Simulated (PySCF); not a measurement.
# GeH7NSSi: core binding energies at several levels of theory, part 2 of 3

PySCF 2.14.0. Atoms count from 0.

**6. Core-electron binding energies: PBE, X2C**

The job: settings as JSON, then the geometry in Å.

```
{"job": {"kind": "xps", "xc": "PBE"}, "charge": 0, "multiplicity": 1}
N     -1.256464     0.552163    -0.780578
Ge    -1.179431    -0.665679     0.583546
S      0.767279    -0.294867     1.602059
Si     1.885836     0.217204    -0.168221
H     -1.492798     1.507282    -0.528565
H     -1.781300     0.270176    -1.603211
H     -2.256865    -0.530387     1.677736
H     -1.217946    -2.049281    -0.087067
H      1.601106    -0.728910    -1.286833
H      3.316082     0.074396     0.238395
H      1.662691     1.621252    -0.615433
```

With the program's defaults for keys left out, this is: delta-SCF UKS PBE, pcX-2 on the ionised atom, pcseg-1 elsewhere, spin-free X2C.

Output:

```text
ground state, core basis on atom 0 (N), 143 functions
  cycle   1  E = -2841.44931361  |g| = 5.61e-01
  cycle   2  E = -2841.21650470  |g| = 1.11e+00
  cycle   3  E = -2841.52065578  |g| = 1.24e-01
  cycle   4  E = -2841.52375723  |g| = 6.60e-02
  cycle   5  E = -2841.52520339  |g| = 1.20e-02
  cycle   6  E = -2841.52526377  |g| = 2.53e-03
  cycle   7  E = -2841.52526536  |g| = 6.79e-04
  cycle   8  E = -2841.52526515  |g| = 2.19e-04
  E(ground) = -2841.52979451 Eh
hole in N 1s of atom 0
  cycle   1  E = -2825.97734470  |g| = 1.88e+00
  cycle   2  E = -2823.30559125  |g| = 2.71e+00
  cycle   3  E = -2826.28435940  |g| = 7.47e-01
  cycle   4  E = -2826.43595251  |g| = 5.73e-01
  cycle   5  E = -2826.67085782  |g| = 1.54e-01
  cycle   6  E = -2826.68379848  |g| = 4.60e-02
  cycle   7  E = -2826.68506653  |g| = 1.85e-02
  cycle   8  E = -2826.68529779  |g| = 2.49e-03
  cycle   9  E = -2826.68530344  |g| = 8.14e-04
  cycle  10  E = -2826.68530215  |g| = 2.12e-04
  E(ion) = -2826.68972974 Eh   <S^2> = 0.7591   hole on atom = 1.000   binding energy = 403.819 eV
ground state, core basis on atom 2 (S), 154 functions
  cycle   1  E = -2841.64671369  |g| = 3.53e-01
  cycle   2  E = -2841.64662109  |g| = 5.15e-02
  cycle   3  E = -2841.64592967  |g| = 6.94e-02
  cycle   4  E = -2841.64695684  |g| = 1.89e-02
  cycle   5  E = -2841.64703638  |g| = 4.18e-03
  cycle   6  E = -2841.64704414  |g| = 2.34e-04
  E(ground) = -2841.65142896 Eh
hole in S 1s of atom 2
  cycle   1  E = -2749.56875472  |g| = 5.18e+00
  cycle   2  E = -2748.70098942  |g| = 2.76e+00
  cycle   3  E = -2745.84275333  |g| = 2.36e+00
  cycle   4  E = -2750.67077428  |g| = 4.52e-01
  cycle   5  E = -2750.75389788  |g| = 3.10e-01
  cycle   6  E = -2750.79165436  |g| = 1.33e-01
  cycle   7  E = -2750.80018029  |g| = 3.69e-02
  cycle   8  E = -2750.80093311  |g| = 6.81e-03
  cycle   9  E = -2750.80095959  |g| = 2.01e-03
  cycle  10  E = -2750.80096187  |g| = 3.23e-04
  E(ion) = -2750.80538247 Eh   <S^2> = 0.7513   hole on atom = 1.000   binding energy = 2472.047 eV
hole in S 2p of atom 2
  cycle   1  E = -2835.02912797  |g| = 1.53e+00
  cycle   2  E = -2834.23420624  |g| = 1.73e+00
  cycle   3  E = -2835.23771195  |g| = 6.57e-01
  cycle   4  E = -2835.44598913  |g| = 2.72e-01
  cycle   5  E = -2835.46945221  |g| = 1.26e-01
  cycle   6  E = -2835.47911167  |g| = 1.04e-02
  cycle   7  E = -2835.47916990  |g| = 3.93e-03
  cycle   8  E = -2835.47917790  |g| = 1.18e-03
  cycle   9  E = -2835.47917824  |g| = 1.75e-04
  E(ion) = -2835.48366037 Eh   <S^2> = 0.7514   hole on atom = 1.001   binding energy = 167.834 eV
  2p3/2 = 167.528 eV   2p1/2 = 168.762 eV
ground state, core basis on atom 3 (Si), 154 functions
  cycle   1  E = -2841.57784811  |g| = 2.67e-01
  cycle   2  E = -2841.57781770  |g| = 4.44e-02
  cycle   3  E = -2841.57761908  |g| = 4.28e-02
  cycle   4  E = -2841.57804050  |g| = 1.07e-02
  cycle   5  E = -2841.57808226  |g| = 2.00e-03
  cycle   6  E = -2841.57808407  |g| = 4.66e-04
  E(ground) = -2841.58233369 Eh
hole in Si 1s of atom 3
  cycle   1  E = -2772.74208984  |g| = 4.42e+00
  cycle   2  E = -2771.31950765  |g| = 2.76e+00
  cycle   3  E = -2769.44300978  |g| = 1.96e+00
  cycle   4  E = -2772.92611029  |g| = 1.13e+00
  cycle   5  E = -2773.71310087  |g| = 4.71e-01
  cycle   6  E = -2773.72788073  |g| = 4.32e-01
  cycle   7  E = -2773.83274055  |g| = 6.74e-02
  cycle   8  E = -2773.83561276  |g| = 1.97e-02
  cycle   9  E = -2773.83583511  |g| = 8.83e-03
  cycle  10  E = -2773.83589176  |g| = 1.78e-03
  cycle  11  E = -2773.83589380  |g| = 2.33e-04
  E(ion) = -2773.84014761 Eh   <S^2> = 0.7515   hole on atom = 1.000   binding energy = 1843.359 eV
hole in Si 2p of atom 3
  cycle   1  E = -2837.32900028  |g| = 1.23e+00
  cycle   2  E = -2836.19832007  |g| = 1.70e+00
  cycle   3  E = -2837.44126239  |g| = 6.06e-01
  cycle   4  E = -2837.64431858  |g| = 2.26e-01
  cycle   5  E = -2837.65402231  |g| = 1.44e-01
  cycle   6  E = -2837.66593557  |g| = 3.91e-02
  cycle   7  E = -2837.66697255  |g| = 8.72e-03
  cycle   8  E = -2837.66702181  |g| = 3.39e-03
  cycle   9  E = -2837.66702768  |g| = 8.28e-04
  cycle  10  E = -2837.66702973  |g| = 2.52e-04
  E(ion) = -2837.67125304 Eh   <S^2> = 0.7522   hole on atom = 1.002   binding energy = 106.426 eV
  2p3/2 = 106.172 eV   2p1/2 = 106.797 eV
```

It took 18 s on 1 thread of Arm Neoverse V1, shared host; peak memory 0.55 GiB.

Binding energies by hole, beside the orbital energy of the ground state; the difference holds orbital relaxation and, for a density functional, its self-interaction error:

```
       hole  stands for                 environment  ΔSCF (eV; 2p as the shell's mean)  −ε (eV)   ⟨S²⟩
  N1s on N0          N0  nitrogen bonded to Ge, 2 H                             403.82    380.7  0.759
  S1s on S2          S2     sulfur bonded to Ge, Si                            2472.05   2402.5  0.751
  S2p on S2          S2     sulfur bonded to Ge, Si                             167.94    154.4  0.751
Si1s on Si3         Si3    silicon bonded to S, 3 H                            1843.36   1783.8  0.752
Si2p on Si3         Si3    silicon bonded to S, 3 H                             106.38     94.3  0.752
```

With the spin-orbit splitting: S2 2p3/2 167.53, 2p1/2 168.76 eV; Si3 2p3/2 106.17, 2p1/2 106.80 eV. The table gives each 2p level as the mean over the whole 2p shell (two parts 2p3/2, one part 2p1/2), which differs a little from the single hole in the log.

**7. Core holes by ΔSCF: HF, X2C**

Same as in step 6 but for these lines:

```diff
@@ -1,2 +1,2 @@
-{"job": {"kind": "xps", "xc": "PBE"}, "charge": 0, "multiplicity": 1}
+{"job": {"kind": "xps", "xc": "HF"}, "charge": 0, "multiplicity": 1}
 N     -1.256464     0.552163    -0.780578
```

Method: delta-SCF UKS HF, pcX-2 on the ionised atom, pcseg-1 elsewhere, spin-free X2C.

Output:

```text
ground state, core basis on atom 0 (N), 143 functions
  cycle   1  E = -2838.82255503  |g| = 3.81e-01
  cycle   2  E = -2838.87365969  |g| = 1.32e-01
  cycle   3  E = -2838.87937730  |g| = 4.17e-02
  cycle   4  E = -2838.88009109  |g| = 1.00e-02
  cycle   5  E = -2838.88013345  |g| = 3.39e-03
  cycle   6  E = -2838.88013955  |g| = 1.04e-03
  cycle   7  E = -2838.88014053  |g| = 2.82e-04
  E(ground) = -2838.88014053 Eh
hole in N 1s of atom 0
  cycle   1  E = -2823.31716107  |g| = 1.84e+00
  cycle   2  E = -2823.72901072  |g| = 1.03e+00
  cycle   3  E = -2824.01481712  |g| = 1.08e-01
  cycle   4  E = -2824.01910505  |g| = 2.18e-02
  cycle   5  E = -2824.01964323  |g| = 1.23e-02
  cycle   6  E = -2824.01987684  |g| = 5.26e-03
  cycle   7  E = -2824.01992463  |g| = 1.69e-03
  cycle   8  E = -2824.01992947  |g| = 4.58e-04
  E(ion) = -2824.01992947 Eh   <S^2> = 0.7776   hole on atom = 1.000   binding energy = 404.367 eV
ground state, core basis on atom 2 (S), 154 functions
  cycle   1  E = -2839.00016062  |g| = 9.95e-02
  cycle   2  E = -2839.00040974  |g| = 1.27e-02
  cycle   3  E = -2839.00043265  |g| = 6.49e-03
  cycle   4  E = -2839.00044189  |g| = 1.00e-03
  cycle   5  E = -2839.00044242  |g| = 3.54e-04
  E(ground) = -2839.00044242 Eh
hole in S 1s of atom 2
  cycle   1  E = -2746.77810335  |g| = 5.05e+00
  cycle   2  E = -2747.81878997  |g| = 1.16e+00
  cycle   3  E = -2747.96954817  |g| = 1.33e-01
  cycle   4  E = -2747.97446987  |g| = 2.48e-02
  cycle   5  E = -2747.97471709  |g| = 6.42e-03
  cycle   6  E = -2747.97474276  |g| = 2.47e-03
  cycle   7  E = -2747.97475026  |g| = 1.02e-03
  cycle   8  E = -2747.97475258  |g| = 3.70e-04
  E(ion) = -2747.97475258 Eh   <S^2> = 0.7537   hole on atom = 1.000   binding energy = 2476.935 eV
hole in S 2p of atom 2
  cycle   1  E = -2832.38379475  |g| = 1.50e+00
  cycle   2  E = -2832.75475710  |g| = 5.66e-01
  cycle   3  E = -2832.82136863  |g| = 3.02e-02
  cycle   4  E = -2832.82187436  |g| = 1.30e-02
  cycle   5  E = -2832.82197479  |g| = 5.30e-03
  cycle   6  E = -2832.82200186  |g| = 1.96e-03
  cycle   7  E = -2832.82200775  |g| = 5.90e-04
  cycle   8  E = -2832.82200843  |g| = 2.45e-04
  E(ion) = -2832.82200843 Eh   <S^2> = 0.7580   hole on atom = 1.001   binding energy = 168.124 eV
  2p3/2 = 167.744 eV   2p1/2 = 168.929 eV
ground state, core basis on atom 3 (Si), 154 functions
  cycle   1  E = -2838.93208306  |g| = 7.26e-02
  cycle   2  E = -2838.93227798  |g| = 7.65e-03
  cycle   3  E = -2838.93229151  |g| = 2.35e-03
  cycle   4  E = -2838.93229367  |g| = 7.79e-04
  cycle   5  E = -2838.93229409  |g| = 2.43e-04
  E(ground) = -2838.93229409 Eh
hole in Si 1s of atom 3
  cycle   1  E = -2769.97258490  |g| = 4.32e+00
  cycle   2  E = -2770.90360550  |g| = 1.03e+00
  cycle   3  E = -2771.02355288  |g| = 1.14e-01
  cycle   4  E = -2771.02906278  |g| = 3.17e-02
  cycle   5  E = -2771.02971048  |g| = 6.76e-03
  cycle   6  E = -2771.02978132  |g| = 3.64e-03
  cycle   7  E = -2771.02980305  |g| = 2.01e-03
  cycle   8  E = -2771.02981462  |g| = 9.41e-04
  cycle   9  E = -2771.02981764  |g| = 4.70e-04
  E(ion) = -2771.02981764 Eh   <S^2> = 0.7555   hole on atom = 1.000   binding energy = 1847.720 eV
hole in Si 2p of atom 3
  cycle   1  E = -2834.68648063  |g| = 1.20e+00
  cycle   2  E = -2834.96703952  |g| = 4.26e-01
  cycle   3  E = -2835.01102436  |g| = 4.50e-02
  cycle   4  E = -2835.01237073  |g| = 1.78e-02
  cycle   5  E = -2835.01269039  |g| = 7.46e-03
  cycle   6  E = -2835.01281575  |g| = 4.57e-03
  cycle   7  E = -2835.01286981  |g| = 2.40e-03
  cycle   8  E = -2835.01289059  |g| = 1.02e-03
  cycle   9  E = -2835.01289427  |g| = 4.03e-04
  E(ion) = -2835.01289427 Eh   <S^2> = 0.7664   hole on atom = 1.002   binding energy = 106.652 eV
  2p3/2 = 106.441 eV   2p1/2 = 107.035 eV
```

Run time: 27 s. Hardware: 1 thread of Arm Neoverse V1, shared host; peak memory 0.6 GiB.

The holes in one table. −ε is the ground-state orbital energy:

```
       hole  stands for                 environment  ΔSCF (eV; 2p as the shell's mean)  −ε (eV)   ⟨S²⟩
  N1s on N0          N0  nitrogen bonded to Ge, 2 H                             404.37    423.5  0.778
  S1s on S2          S2     sulfur bonded to Ge, Si                            2476.94   2509.5  0.754
  S2p on S2          S2     sulfur bonded to Ge, Si                             168.14    180.1  0.758
Si1s on Si3         Si3    silicon bonded to S, 3 H                            1847.72   1876.5  0.755
Si2p on Si3         Si3    silicon bonded to S, 3 H                             106.64    115.5  0.766
```

With the spin-orbit splitting: S2 2p3/2 167.74, 2p1/2 168.93 eV; Si3 2p3/2 106.44, 2p1/2 107.04 eV. The table gives each 2p level as the mean over the whole 2p shell (two parts 2p3/2, one part 2p1/2), which differs a little from the single hole in the log.

**8. Core holes by ΔSCF: SCAN, X2C**

Same as in step 7 but for these lines:

```diff
@@ -1,2 +1,2 @@
-{"job": {"kind": "xps", "xc": "HF"}, "charge": 0, "multiplicity": 1}
+{"job": {"kind": "xps", "basis": "pcX-1"}, "charge": 0, "multiplicity": 1}
 N     -1.256464     0.552163    -0.780578
```

With the program's defaults for keys left out, this is: delta-SCF UKS SCAN, pcX-1 on the ionised atom, pcseg-1 elsewhere, spin-free X2C.

Output:

```text
ground state, core basis on atom 0 (N), 122 functions
  cycle   1  E = -2842.09432182  |g| = 4.98e-01
  cycle   2  E = -2841.98078674  |g| = 8.38e-01
  cycle   3  E = -2842.15290995  |g| = 8.00e-02
  cycle   4  E = -2842.15410888  |g| = 4.40e-02
  cycle   5  E = -2842.15468762  |g| = 1.00e-02
  cycle   6  E = -2842.15471518  |g| = 2.85e-03
  cycle   7  E = -2842.15472047  |g| = 1.30e-03
  cycle   8  E = -2842.15471954  |g| = 2.59e-04
  E(ground) = -2842.33293211 Eh
hole in N 1s of atom 0
  cycle   1  E = -2826.57448078  |g| = 1.86e+00
  cycle   2  E = -2824.82128895  |g| = 2.38e+00
  cycle   3  E = -2826.97711426  |g| = 6.75e-01
  cycle   4  E = -2827.11637785  |g| = 4.73e-01
  cycle   5  E = -2827.27287011  |g| = 1.14e-01
  cycle   6  E = -2827.27945444  |g| = 2.96e-02
  cycle   7  E = -2827.28001700  |g| = 1.15e-02
  cycle   8  E = -2827.28010894  |g| = 2.23e-03
  cycle   9  E = -2827.28011272  |g| = 1.09e-03
  cycle  10  E = -2827.28011518  |g| = 3.63e-04
  E(ion) = -2827.45859670 Eh   <S^2> = 0.7653   hole on atom = 1.000   binding energy = 404.751 eV
ground state, core basis on atom 2 (S), 134 functions
  cycle   1  E = -2842.29787291  |g| = 2.63e-01
  cycle   2  E = -2842.29660839  |g| = 8.44e-02
  cycle   3  E = -2842.29406669  |g| = 1.31e-01
  cycle   4  E = -2842.29858974  |g| = 5.59e-03
  cycle   5  E = -2842.29859532  |g| = 4.52e-03
  cycle   6  E = -2842.29859748  |g| = 3.59e-04
  E(ground) = -2842.46311849 Eh
hole in S 1s of atom 2
  cycle   1  E = -2750.07574233  |g| = 5.08e+00
  cycle   2  E = -2750.27429078  |g| = 2.19e+00
  cycle   3  E = -2750.55041634  |g| = 1.15e+00
  cycle   4  E = -2751.22291542  |g| = 3.98e-01
  cycle   5  E = -2751.28541622  |g| = 2.16e-01
  cycle   6  E = -2751.30764967  |g| = 5.07e-02
  cycle   7  E = -2751.30856952  |g| = 1.63e-02
  cycle   8  E = -2751.30871604  |g| = 4.71e-03
  cycle   9  E = -2751.30872863  |g| = 6.60e-04
  cycle  10  E = -2751.30873048  |g| = 2.82e-04
  E(ion) = -2751.46546396 Eh   <S^2> = 0.7512   hole on atom = 1.000   binding energy = 2476.172 eV
hole in S 2p of atom 2
  cycle   1  E = -2835.63176661  |g| = 1.52e+00
  cycle   2  E = -2835.46280391  |g| = 1.31e+00
  cycle   3  E = -2836.00457585  |g| = 3.79e-01
  cycle   4  E = -2836.06936757  |g| = 1.94e-01
  cycle   5  E = -2836.08488543  |g| = 7.15e-02
  cycle   6  E = -2836.08775444  |g| = 9.89e-03
  cycle   7  E = -2836.08780600  |g| = 3.62e-03
  cycle   8  E = -2836.08781673  |g| = 1.04e-03
  cycle   9  E = -2836.08781759  |g| = 3.06e-04
  E(ion) = -2836.26009033 Eh   <S^2> = 0.7533   hole on atom = 1.001   binding energy = 168.793 eV
  2p3/2 = 168.527 eV   2p1/2 = 169.761 eV
ground state, core basis on atom 3 (Si), 134 functions
  cycle   1  E = -2842.24989230  |g| = 1.85e-01
  cycle   2  E = -2842.24924019  |g| = 6.34e-02
  cycle   3  E = -2842.24854921  |g| = 7.34e-02
  cycle   4  E = -2842.25040348  |g| = 1.00e-02
  cycle   5  E = -2842.25041939  |g| = 4.46e-03
  cycle   6  E = -2842.25042552  |g| = 3.77e-04
  E(ground) = -2842.38829458 Eh
hole in Si 1s of atom 3
  cycle   1  E = -2773.30939604  |g| = 4.35e+00
  cycle   2  E = -2773.03997388  |g| = 2.24e+00
  cycle   3  E = -2773.70173267  |g| = 9.59e-01
  cycle   4  E = -2774.29991090  |g| = 3.33e-01
  cycle   5  E = -2774.36428857  |g| = 1.09e-01
  cycle   6  E = -2774.36991011  |g| = 4.74e-02
  cycle   7  E = -2774.37106445  |g| = 1.47e-02
  cycle   8  E = -2774.37117433  |g| = 6.33e-03
  cycle   9  E = -2774.37119851  |g| = 1.81e-03
  cycle  10  E = -2774.37120070  |g| = 6.42e-04
  cycle  11  E = -2774.37120099  |g| = 1.85e-04
  E(ion) = -2774.51889428 Eh   <S^2> = 0.7526   hole on atom = 1.000   binding energy = 1846.820 eV
hole in Si 2p of atom 3
  cycle   1  E = -2837.96605085  |g| = 1.23e+00
  cycle   2  E = -2837.58915752  |g| = 1.23e+00
  cycle   3  E = -2838.18985020  |g| = 3.77e-01
  cycle   4  E = -2838.28452868  |g| = 1.21e-01
  cycle   5  E = -2838.29172246  |g| = 5.09e-02
  cycle   6  E = -2838.29333711  |g| = 1.29e-02
  cycle   7  E = -2838.29343075  |g| = 4.28e-03
  cycle   8  E = -2838.29343692  |g| = 2.44e-03
  cycle   9  E = -2838.29344070  |g| = 5.31e-04
  cycle  10  E = -2838.29344066  |g| = 1.99e-04
  E(ion) = -2838.44421040 Eh   <S^2> = 0.7526   hole on atom = 1.002   binding energy = 107.324 eV
  2p3/2 = 107.077 eV   2p1/2 = 107.699 eV
```

Wall time 23 s (1 thread of Arm Neoverse V1, shared host); peak memory 0.51 GiB.

Binding energies by hole, beside the orbital energy of the ground state; the difference holds orbital relaxation and, for a density functional, its self-interaction error:

```
       hole  stands for                 environment  ΔSCF (eV; 2p as the shell's mean)  −ε (eV)   ⟨S²⟩
  N1s on N0          N0  nitrogen bonded to Ge, 2 H                             404.75    385.8  0.765
  S1s on S2          S2     sulfur bonded to Ge, Si                            2476.17   2414.5  0.751
  S2p on S2          S2     sulfur bonded to Ge, Si                             168.94    157.7  0.753
Si1s on Si3         Si3    silicon bonded to S, 3 H                            1846.82   1793.8  0.753
Si2p on Si3         Si3    silicon bonded to S, 3 H                             107.28     96.6  0.753
```

With the spin-orbit splitting: S2 2p3/2 168.53, 2p1/2 169.76 eV; Si3 2p3/2 107.08, 2p1/2 107.70 eV. The table gives each 2p level as the mean over the whole 2p shell (two parts 2p3/2, one part 2p1/2), which differs a little from the single hole in the log.

**9. Core holes by ΔSCF: SCAN, X2C**

Same as in step 8 but for these lines:

```diff
@@ -1,2 +1,2 @@
-{"job": {"kind": "xps", "basis": "pcX-1"}, "charge": 0, "multiplicity": 1}
+{"job": {"kind": "xps", "basis": "def2-TZVP"}, "charge": 0, "multiplicity": 1}
 N     -1.256464     0.552163    -0.780578
```

With the program's defaults for keys left out, this is: delta-SCF UKS SCAN, def2-TZVP on the ionised atom, pcseg-1 elsewhere, spin-free X2C.

Output:

```text
ground state, core basis on atom 0 (N), 129 functions
  cycle   1  E = -2842.11888661  |g| = 5.27e-01
  cycle   2  E = -2841.98289640  |g| = 9.05e-01
  cycle   3  E = -2842.18362225  |g| = 8.92e-02
  cycle   4  E = -2842.18520426  |g| = 4.72e-02
  cycle   5  E = -2842.18588578  |g| = 9.85e-03
  cycle   6  E = -2842.18592712  |g| = 2.18e-03
  cycle   7  E = -2842.18592524  |g| = 1.00e-03
  cycle   8  E = -2842.18592559  |g| = 2.37e-04
  E(ground) = -2842.36495443 Eh
hole in N 1s of atom 0
  cycle   1  E = -2826.60205145  |g| = 1.80e+00
  cycle   2  E = -2824.84913119  |g| = 2.21e+00
  cycle   3  E = -2826.93761088  |g| = 7.31e-01
  cycle   4  E = -2827.16654480  |g| = 4.19e-01
  cycle   5  E = -2827.28277953  |g| = 1.31e-01
  cycle   6  E = -2827.29165337  |g| = 2.77e-02
  cycle   7  E = -2827.29212858  |g| = 1.19e-02
  cycle   8  E = -2827.29222535  |g| = 2.34e-03
  cycle   9  E = -2827.29222846  |g| = 1.09e-03
  cycle  10  E = -2827.29223027  |g| = 4.20e-04
  E(ion) = -2827.47089939 Eh   <S^2> = 0.7646   hole on atom = 1.000   binding energy = 405.288 eV
ground state, core basis on atom 2 (S), 131 functions
  cycle   1  E = -2842.18757969  |g| = 5.23e-02
  cycle   2  E = -2842.18653130  |g| = 7.49e-02
  cycle   3  E = -2842.18837197  |g| = 1.19e-02
  cycle   4  E = -2842.18839068  |g| = 5.91e-03
  cycle   5  E = -2842.18839854  |g| = 1.00e-03
  cycle   6  E = -2842.18839982  |g| = 3.30e-04
  E(ground) = -2842.35554887 Eh
hole in S 1s of atom 2
  cycle   1  E = -2749.94685404  |g| = 3.45e+00
  cycle   2  E = -2749.75993922  |g| = 1.95e+00
  cycle   3  E = -2750.18219166  |g| = 1.18e+00
  cycle   4  E = -2751.01628945  |g| = 2.40e-01
  cycle   5  E = -2751.02938868  |g| = 1.70e-01
  cycle   6  E = -2751.04486568  |g| = 2.98e-02
  cycle   7  E = -2751.04521367  |g| = 1.35e-02
  cycle   8  E = -2751.04531556  |g| = 2.58e-03
  cycle   9  E = -2751.04532007  |g| = 5.87e-04
  cycle  10  E = -2751.04531833  |g| = 1.77e-04
  E(ion) = -2751.20638265 Eh   <S^2> = 0.7511   hole on atom = 1.000   binding energy = 2480.295 eV
hole in S 2p of atom 2
  cycle   1  E = -2835.51598994  |g| = 1.47e+00
  cycle   2  E = -2835.17122340  |g| = 1.33e+00
  cycle   3  E = -2835.81886648  |g| = 4.88e-01
  cycle   4  E = -2835.94303258  |g| = 2.09e-01
  cycle   5  E = -2835.96011942  |g| = 8.15e-02
  cycle   6  E = -2835.96409581  |g| = 8.72e-03
  cycle   7  E = -2835.96412401  |g| = 5.63e-03
  cycle   8  E = -2835.96414520  |g| = 1.02e-03
  cycle   9  E = -2835.96414283  |g| = 3.62e-04
  E(ion) = -2836.13968392 Eh   <S^2> = 0.7536   hole on atom = 1.001   binding energy = 169.142 eV
  2p3/2 = 168.864 eV   2p1/2 = 170.076 eV
ground state, core basis on atom 3 (Si), 131 functions
  cycle   1  E = -2842.19923078  |g| = 4.74e-02
  cycle   2  E = -2842.19914429  |g| = 3.67e-02
  cycle   3  E = -2842.19937249  |g| = 1.45e-02
  cycle   4  E = -2842.19944525  |g| = 2.05e-03
  cycle   5  E = -2842.19944794  |g| = 9.75e-04
  cycle   6  E = -2842.19944875  |g| = 2.11e-04
  E(ground) = -2842.33837515 Eh
hole in Si 1s of atom 3
  cycle   1  E = -2773.24002973  |g| = 2.95e+00
  cycle   2  E = -2772.59926951  |g| = 2.00e+00
  cycle   3  E = -2773.47903452  |g| = 9.59e-01
  cycle   4  E = -2774.15022764  |g| = 2.38e-01
  cycle   5  E = -2774.17381301  |g| = 1.18e-01
  cycle   6  E = -2774.18043071  |g| = 4.71e-02
  cycle   7  E = -2774.18162107  |g| = 1.18e-02
  cycle   8  E = -2774.18169990  |g| = 5.22e-03
  cycle   9  E = -2774.18171811  |g| = 1.16e-03
  cycle  10  E = -2774.18172010  |g| = 6.29e-04
  cycle  11  E = -2774.18171997  |g| = 2.64e-04
  E(ion) = -2774.33016127 Eh   <S^2> = 0.7525   hole on atom = 1.000   binding energy = 1850.598 eV
hole in Si 2p of atom 3
  cycle   1  E = -2837.91546341  |g| = 1.18e+00
  cycle   2  E = -2837.34304462  |g| = 1.29e+00
  cycle   3  E = -2838.08998645  |g| = 4.57e-01
  cycle   4  E = -2838.22902422  |g| = 1.35e-01
  cycle   5  E = -2838.23652521  |g| = 6.34e-02
  cycle   6  E = -2838.23877989  |g| = 2.09e-02
  cycle   7  E = -2838.23901424  |g| = 5.89e-03
  cycle   8  E = -2838.23903500  |g| = 2.39e-03
  cycle   9  E = -2838.23903900  |g| = 5.58e-04
  cycle  10  E = -2838.23903842  |g| = 2.30e-04
  E(ion) = -2838.39177402 Eh   <S^2> = 0.7523   hole on atom = 1.003   binding energy = 107.392 eV
  2p3/2 = 107.154 eV   2p1/2 = 107.766 eV
```

Wall time 26 s (1 thread of Arm Neoverse V1, shared host); peak memory 0.51 GiB.

Binding energies by hole, beside the orbital energy of the ground state; the difference holds orbital relaxation and, for a density functional, its self-interaction error:

```
       hole  stands for                 environment  ΔSCF (eV; 2p as the shell's mean)  −ε (eV)   ⟨S²⟩
  N1s on N0          N0  nitrogen bonded to Ge, 2 H                             405.29    385.9  0.765
  S1s on S2          S2     sulfur bonded to Ge, Si                            2480.30   2415.7  0.751
  S2p on S2          S2     sulfur bonded to Ge, Si                             169.27    157.9  0.754
Si1s on Si3         Si3    silicon bonded to S, 3 H                            1850.60   1794.7  0.753
Si2p on Si3         Si3    silicon bonded to S, 3 H                             107.36     96.6  0.752
```

With the spin-orbit splitting: S2 2p3/2 168.86, 2p1/2 170.08 eV; Si3 2p3/2 107.15, 2p1/2 107.77 eV. The table gives each 2p level as the mean over the whole 2p shell (two parts 2p3/2, one part 2p1/2), which differs a little from the single hole in the log.

(Part 2 of 3 ends here.)
